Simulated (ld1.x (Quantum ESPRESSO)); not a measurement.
# Pseudopotential generation for Cu: PAW, PBE, part 2 of 2

Aim: build the potential from the settings below, then test how well it stands in for the atom: other configurations, scattering, ghost states and the plane-wave cutoff that it needs.

ld1.x (Quantum ESPRESSO) 7.5; PBE, scalar-relativistic. Step numbers count through all parts.

### 3 Transferability test

Cu.test.in

```
 &input
   title='Cu', zed=29., rel=1, dft='PBE', iswitch=2,
   config='[Ar] 3d10 4s0 4p1'
 /
 &test
   file_pseudo='Cu.UPF', nconf=8,
   configts(1)='3s2 3p6 3d10 4s0 4p1',
   configts(2)='3s2 3p6 3d10 4s1 4p0',
   configts(3)='3s2 3p6 3d10 4s0 4p0',
   configts(4)='3s2 3p6 3d9 4s0 4p0',
   configts(5)='3s2 3p6 3d8 4s0 4p0',
   configts(6)='3s2 3p6 3d10 4s0.5 4p0',
   configts(7)='3s2 3p5 3d10 4s1 4p0',
   configts(8)='3s2 3p6 3d9 4s1 4p0'
 /
```

On the command line:

```sh
ld1.x < Cu.test.in > Cu.test.out
```

Cu.test.out, the pseudopotential blocks, each with the warnings that came before it:

```text
     ---------------------- Testing the pseudopotential ----------------------

     Cu
     scalar relativistic calculation

     atomic number is 29.00   valence charge is 19.00
     dft =SLA  PW   PBX  PBC   lsd =0 sic =0 latt =0  beta=0.20 tr2=1.0E-14
     mesh =1199 r(mesh) = 100.25372 xmin = -7.00 dx = 0.01250

     n l     nl             e AE (Ry)        e PS (Ry)    De AE-PS (Ry)
     1 0     3S   1( 2.00)       -8.58689       -8.58690        0.00001
     2 1     3P   1( 6.00)       -5.46003       -5.46005        0.00001
     3 2     3D   1(10.00)       -0.52571       -0.52572        0.00002
     2 0     4S   1( 0.00)       -0.44612       -0.44613        0.00000
     3 1     4P   1( 1.00)       -0.12603       -0.12604        0.00000

     eps = 1.5E-15  iter =  8

     Etot =   -3309.397502 Ry,   -1654.698751 Ha,  -45026.646835 eV
     Etotps =  -486.311371 Ry,    -243.155685 Ha,   -6616.603270 eV

     Ekin =     437.933847 Ry,     218.966923 Ha,    5958.393528 eV
     Encl =   -1139.620808 Ry,    -569.810404 Ha,  -15505.330997 eV
     Ehrt =     350.341003 Ry,     175.170502 Ha,    4766.632177 eV
     Ecxc =    -134.965412 Ry,     -67.482706 Ha,   -1836.297979 eV
     (Ecc =     -45.152493 Ry,     -22.576246 Ha,    -614.330959 eV)

     ---------------------- End of pseudopotential test ----------------------

     ---------------------- Testing the pseudopotential ----------------------

     Cu
     scalar relativistic calculation

     atomic number is 29.00   valence charge is 19.00
     dft =SLA  PW   PBX  PBC   lsd =0 sic =0 latt =0  beta=0.20 tr2=1.0E-14
     mesh =1199 r(mesh) = 100.25372 xmin = -7.00 dx = 0.01250

     n l     nl             e AE (Ry)        e PS (Ry)    De AE-PS (Ry)
     1 0     3S   1( 2.00)       -8.43051       -8.43040       -0.00012
     2 1     3P   1( 6.00)       -5.30241       -5.30241       -0.00000
     3 2     3D   1(10.00)       -0.37027       -0.37046        0.00019
     2 0     4S   1( 1.00)       -0.33878       -0.33844       -0.00034
     3 1     4P   1( 0.00)       -0.05121       -0.05138        0.00017

     eps = 7.1E-15  iter = 12

     Etot =   -3309.701531 Ry,   -1654.850765 Ha,  -45030.783357 eV
     Etotps =  -486.615191 Ry,    -243.307596 Ha,   -6620.736960 eV
     dEtot_ae =      -0.304029 Ry
     dEtot_ps =      -0.303821 Ry,   Delta E=      -0.000208 Ry

     Ekin =     437.755849 Ry,     218.877924 Ha,    5955.971741 eV
     Encl =   -1142.584152 Ry,    -571.292076 Ha,  -15545.649344 eV
     Ehrt =     353.277532 Ry,     176.638766 Ha,    4806.585687 eV
     Ecxc =    -135.064420 Ry,     -67.532210 Ha,   -1837.645045 eV
     (Ecc =     -45.152493 Ry,     -22.576246 Ha,    -614.330959 eV)

     ---------------------- End of pseudopotential test ----------------------

     ---------------------- Testing the pseudopotential ----------------------

     Cu
     scalar relativistic calculation

     atomic number is 29.00   valence charge is 19.00
     dft =SLA  PW   PBX  PBC   lsd =0 sic =0 latt =0  beta=0.20 tr2=1.0E-14
     mesh =1199 r(mesh) = 100.25372 xmin = -7.00 dx = 0.01250

     n l     nl             e AE (Ry)        e PS (Ry)    De AE-PS (Ry)
     1 0     3S   1( 2.00)       -9.06400       -9.06398       -0.00001
     2 1     3P   1( 6.00)       -5.93825       -5.93829        0.00004
     3 2     3D   1(10.00)       -1.00387       -1.00394        0.00007
     2 0     4S   1( 0.00)       -0.87409       -0.87406       -0.00003
     3 1     4P   1( 0.00)       -0.48142       -0.48151        0.00009

     eps = 3.1E-15  iter = 12

     Etot =   -3309.102669 Ry,   -1654.551334 Ha,  -45022.635421 eV
     Etotps =  -486.016485 Ry,    -243.008243 Ha,   -6612.591150 eV
     dEtot_ae =       0.294834 Ry
     dEtot_ps =       0.294885 Ry,   Delta E=      -0.000052 Ry

     Ekin =     437.513928 Ry,     218.756964 Ha,    5952.680235 eV
     Encl =   -1130.279522 Ry,    -565.139761 Ha,  -15378.236321 eV
     Ehrt =     341.512213 Ry,     170.756106 Ha,    4646.510364 eV
     Ecxc =    -134.763103 Ry,     -67.381552 Ha,   -1833.545429 eV
     (Ecc =     -45.152493 Ry,     -22.576246 Ha,    -614.330959 eV)

     ---------------------- End of pseudopotential test ----------------------

     BEWARE! Errors in PS-KS equations
     Warning: n=1, l=0 expected 0 nodes, found 1
     Warning: n=2, l=0 expected 1 nodes, found 4
     Warning: n=2, l=1 expected 0 nodes, found 1
     ---------------------- Testing the pseudopotential ----------------------

     Cu
     scalar relativistic calculation

     atomic number is 29.00   valence charge is 19.00
     dft =SLA  PW   PBX  PBC   lsd =0 sic =0 latt =0  beta=0.20 tr2=1.0E-14
     mesh =1199 r(mesh) = 100.25372 xmin = -7.00 dx = 0.01250

     n l     nl             e AE (Ry)        e PS (Ry)    De AE-PS (Ry)
     1 0     3S   1( 2.00)      -10.31083       -4.96420       -5.34663  !
     2 1     3P   1( 6.00)       -7.17487       -7.17487        0.00000
     3 2     3D   1( 9.00)       -2.17762       -2.31467        0.13705  !
     2 0     4S   1( 0.00)       -1.64243       -1.64243        0.00000
     3 1     4P   1( 0.00)       -1.12816       -1.12816        0.00000

     eps = 4.6E-17  iter = 20

     Etot =   -3307.534761 Ry,   -1653.767381 Ha,  -45001.302955 eV
     Etotps =  -164.773208 Ry,     -82.386604 Ha,   -2241.853700 eV
     dEtot_ae =       1.862741 Ry
     dEtot_ps =     321.538163 Ry,   Delta E=    -319.675422 Ry

     Ekin =     -73.809661 Ry,     -36.904831 Ha,   -1004.231602 eV
     Encl =       0.000000 Ry,       0.000000 Ha,       0.000000 eV
     Ehrt =       0.000000 Ry,       0.000000 Ha,       0.000000 eV
     Ecxc =     -90.963546 Ry,     -45.481773 Ha,   -1237.622099 eV
     (Ecc =     -45.152493 Ry,     -22.576246 Ha,    -614.330959 eV)

     ---------------------- End of pseudopotential test ----------------------

     BEWARE! Errors in PS-KS equations
     ---------------------- Testing the pseudopotential ----------------------

     Cu
     scalar relativistic calculation

     atomic number is 29.00   valence charge is 19.00
     dft =SLA  PW   PBX  PBC   lsd =0 sic =0 latt =0  beta=0.20 tr2=1.0E-14
     mesh =1199 r(mesh) = 100.25372 xmin = -7.00 dx = 0.01250

     n l     nl             e AE (Ry)        e PS (Ry)    De AE-PS (Ry)
     1 0     3S   1( 2.00)      -11.81043      -10.27224       -1.53819  !
     2 1     3P   1( 6.00)       -8.65850       -8.65850        0.00000
     3 2     3D   1( 8.00)       -3.59499       -3.91744        0.32245  !
     2 0     4S   1( 0.00)       -2.53770       -2.53770        0.00000
     3 1     4P   1( 0.00)       -1.91536       -1.91536        0.00000

     eps = 1.0E-17  iter = 14

     Etot =   -3304.666857 Ry,   -1652.333428 Ha,  -44962.283127 eV
     Etotps =  -194.798539 Ry,     -97.399269 Ha,   -2650.369136 eV
     dEtot_ae =       4.730645 Ry
     dEtot_ps =     291.512832 Ry,   Delta E=    -286.782187 Ry

     Ekin =    -103.834992 Ry,     -51.917496 Ha,   -1412.747038 eV
     Encl =       0.000000 Ry,       0.000000 Ha,       0.000000 eV
     Ehrt =       0.000000 Ry,       0.000000 Ha,       0.000000 eV
     Ecxc =     -90.963546 Ry,     -45.481773 Ha,   -1237.622099 eV
     (Ecc =     -45.152493 Ry,     -22.576246 Ha,    -614.330959 eV)

     ---------------------- End of pseudopotential test ----------------------

     ---------------------- Testing the pseudopotential ----------------------

     Cu
     scalar relativistic calculation

     atomic number is 29.00   valence charge is 19.00
     dft =SLA  PW   PBX  PBC   lsd =0 sic =0 latt =0  beta=0.20 tr2=1.0E-14
     mesh =1199 r(mesh) = 100.25372 xmin = -7.00 dx = 0.01250

     n l     nl             e AE (Ry)        e PS (Ry)    De AE-PS (Ry)
     1 0     3S   1( 2.00)       -8.73050       -8.73043       -0.00008
     2 1     3P   1( 6.00)       -5.60357       -5.60357       -0.00000
     3 2     3D   1(10.00)       -0.67108       -0.67118        0.00010
     2 0     4S   1( 0.50)       -0.59517       -0.59492       -0.00025
     3 1     4P   1( 0.00)       -0.25132       -0.25144        0.00012

     eps = 7.5E-16  iter = 11

     Etot =   -3309.469123 Ry,   -1654.734561 Ha,  -45027.621283 eV
     Etotps =  -486.382910 Ry,    -243.191455 Ha,   -6617.576610 eV
     dEtot_ae =      -0.071621 Ry
     dEtot_ps =      -0.071539 Ry,   Delta E=      -0.000081 Ry

     Ekin =     437.699613 Ry,     218.849807 Ha,    5955.206616 eV
     Encl =   -1136.792308 Ry,    -568.396154 Ha,  -15466.847286 eV
     Ehrt =     347.628305 Ry,     173.814153 Ha,    4729.724042 eV
     Ecxc =    -134.918520 Ry,     -67.459260 Ha,   -1835.659983 eV
     (Ecc =     -45.152493 Ry,     -22.576246 Ha,    -614.330959 eV)

     ---------------------- End of pseudopotential test ----------------------

     BEWARE! Errors in PS-KS equations
     ---------------------- Testing the pseudopotential ----------------------

     Cu
     scalar relativistic calculation

     atomic number is 29.00   valence charge is 19.00
     dft =SLA  PW   PBX  PBC   lsd =0 sic =0 latt =0  beta=0.20 tr2=1.0E-14
     mesh =1199 r(mesh) = 100.25372 xmin = -7.00 dx = 0.01250

     n l     nl             e AE (Ry)        e PS (Ry)    De AE-PS (Ry)
     1 0     3S   1( 2.00)       -9.58993       -3.94737       -5.64256  !
     2 1     3P   1( 5.00)       -6.45223       -6.45223        0.00000
     3 2     3D   1(10.00)       -1.44585       -1.64621        0.20036  !
     2 0     4S   1( 1.00)       -1.00631       -0.17712       -0.82918  !
     3 1     4P   1( 0.00)       -0.56762       -0.56762        0.00000

     eps = 1.1E-17  iter = 15

     Etot =   -3303.855838 Ry,   -1651.927919 Ha,  -44951.248655 eV
     Etotps =  -147.758659 Ry,     -73.879330 Ha,   -2010.358973 eV
     dEtot_ae =       5.541664 Ry
     dEtot_ps =     338.552711 Ry,   Delta E=    -333.011047 Ry

     Ekin =     -56.795113 Ry,     -28.397556 Ha,    -772.736875 eV
     Encl =       0.000000 Ry,       0.000000 Ha,       0.000000 eV
     Ehrt =       0.000000 Ry,       0.000000 Ha,       0.000000 eV
     Ecxc =     -90.963546 Ry,     -45.481773 Ha,   -1237.622099 eV
     (Ecc =     -45.152493 Ry,     -22.576246 Ha,    -614.330959 eV)

     ---------------------- End of pseudopotential test ----------------------

     BEWARE! Errors in PS-KS equations
     ---------------------- Testing the pseudopotential ----------------------

     Cu
     scalar relativistic calculation

     atomic number is 29.00   valence charge is 19.00
     dft =SLA  PW   PBX  PBC   lsd =0 sic =0 latt =0  beta=0.20 tr2=1.0E-14
     mesh =1199 r(mesh) = 100.25372 xmin = -7.00 dx = 0.01250

     n l     nl             e AE (Ry)        e PS (Ry)    De AE-PS (Ry)
     1 0     3S   1( 2.00)       -9.50984       -5.39916       -4.11068  !
     2 1     3P   1( 6.00)       -6.37323       -8.05971        1.68649  !
     3 2     3D   1( 9.00)       -1.38593       -1.22026       -0.16567  !
     2 0     4S   1( 1.00)       -0.99920       -0.03556       -0.96364  !
     3 1     4P   1( 0.00)       -0.56486       -0.56486        0.00000

     eps = 5.3E-16  iter = 19

     Etot =   -3308.850568 Ry,   -1654.425284 Ha,  -45019.205425 eV
     Etotps =  -161.138050 Ry,     -80.569025 Ha,   -2192.394865 eV
     dEtot_ae =       0.546934 Ry
     dEtot_ps =     325.173320 Ry,   Delta E=    -324.626386 Ry

     Ekin =     -70.174504 Ry,     -35.087252 Ha,    -954.772766 eV
     Encl =       0.000000 Ry,       0.000000 Ha,       0.000000 eV
     Ehrt =       0.000000 Ry,       0.000000 Ha,       0.000000 eV
     Ecxc =     -90.963546 Ry,     -45.481773 Ha,   -1237.622099 eV
     (Ecc =     -45.152493 Ry,     -22.576246 Ha,    -614.330959 eV)

     ---------------------- End of pseudopotential test ----------------------
```

4 tests gave no usable energy difference (3s2 3p6 3d9 4s0 4p0; 3s2 3p6 3d8 4s0 4p0; 3s2 3p5 3d10 4s1 4p0; 3s2 3p6 3d9 4s1 4p0).

The tests as a table, with energies relative to 3s2 3p6 3d10 4s0 4p1.

```tsv
valence configuration	charge	ΔE all-electron (eV)	error AE − PS (meV)
3s2 3p6 3d10 4s1 4p0	0	-4.137	-2.8
3s2 3p6 3d10 4s0 4p0	+1	4.011	-0.7
3s2 3p6 3d10 4s0.5 4p0	+0.5	-0.974	-1.1
```

### 4 Logarithmic derivatives

Taken from the files of the generation run. The phase is arctan(r·u′/u) with u = r·R, unwrapped, with energies in Ry. A pole is an energy at which the radial function vanishes at the test radius. The pseudo phase is shifted by a multiple of π to meet the all-electron one at the reference energy. Levels narrower than the energy grid can be missing from the poles. Left out: s, where the overlap operator is not positive , so their phases aren't trusted. The last column is the largest difference on the grid between −1 and +1 Ry.

```tsv
channel	radius (bohr)	reference (Ry)	poles AE	poles PS	window around the reference with phases within 0.05 rad (Ry)	largest difference near zero (rad)
p	1.65	-0.13	-5.20	-5.20	below 2.0	0.005
d	1.65	-0.53	0.16	0.16	the whole range	0.001
```

Phases (rad) along the scan:

```
E (Ry)    p AE    p PS    d AE    d PS
-11.00   1.372   1.369   1.391   1.391
-10.52   1.366   1.363   1.387   1.387
-10.04   1.359   1.356   1.383   1.383
 -9.56   1.351   1.349   1.378   1.378
 -9.08   1.342   1.339   1.373   1.373
 -8.60   1.332   1.329   1.368   1.368
 -8.12   1.318   1.315   1.362   1.362
 -7.64   1.301   1.297   1.356   1.356
 -7.16   1.275   1.272   1.349   1.349
 -6.68   1.231   1.227   1.341   1.341
 -6.20   1.121   1.116   1.332   1.332
 -5.72   0.191   0.179   1.323   1.322
 -5.24  -1.548  -1.548   1.311   1.311
 -4.76  -1.700  -1.702   1.298   1.297
 -4.28  -1.757  -1.759   1.282   1.281
 -3.80  -1.792  -1.794   1.262   1.262
 -3.32  -1.821  -1.823   1.237   1.237
 -2.84  -1.847  -1.849   1.204   1.203
 -2.36  -1.874  -1.876   1.154   1.153
 -1.88  -1.904  -1.905   1.070   1.070
 -1.40  -1.938  -1.939   0.889   0.889
 -0.92  -1.979  -1.980   0.255   0.254
 -0.44  -2.030  -2.030  -1.102  -1.102
  0.04  -2.096  -2.096  -1.521  -1.521
  0.52  -2.184  -2.185  -1.670  -1.670
  1.00  -2.309  -2.314  -1.756  -1.756
  1.48  -2.492  -2.510  -1.823  -1.823
  1.96  -2.765  -2.813  -1.885  -1.885
  2.44  -3.139  -3.237  -1.952  -1.952
  2.92  -3.545  -3.679  -2.033  -2.033
  3.40  -3.874  -4.010  -2.140  -2.141
  3.88  -4.101  -4.227  -2.294  -2.297
  4.36  -4.254  -4.369  -2.529  -2.537
  4.84  -4.359  -4.468  -2.890  -2.905
```

### 5 Plane-wave convergence, by spherical Bessel functions

This step uses the generator's waves and projectors in a separate script. Basis: spherical Bessel functions vanishing at 20 bohr, q² up to the cutoff; potential fixed at the reference.

No cutoffs are read. The overlap operator is not positive in s (lowest eigenvalue -5.640), so the test is not defined there. The ghost test is not conclusive.

### 6 Outcome

What follows sums up all 2 parts.

| quantity | value |
| --- | --- |
| cutoffs | not determined |
| bound ghosts | not determined |
| largest test error (AE − PS) | -2.8 meV, for 3s2 3p6 3d10 4s1 4p0 (4 tests unsolved) |
| largest phase difference near zero energy, channels read | 0.005 rad |
| lowest eigenvalue of the overlap (Bessel basis) | -5.640 (s) |
| density cutoff estimated by the generator | 337 Ry |

What this shows: The overlap operator is not positive definite in s, so a plane-wave run would break down once the basis is large enough. By total energies transferability is very good where solved: the largest error is 2.8 meV on 4.1 eV, for 3s2 3p6 3d10 4s1 4p0. Of the tests 4 gave no usable energy difference, which is a warning in itself. No cutoffs are read. Ghosts could not be judged. Near zero energy the phases of the channels with partial waves that could be evaluated agree within 0.005 rad. These are tests on the free atom; a crystal test is still owed.

Time and hardware: the run behind this needed 3 s on one thread (processor not recorded).
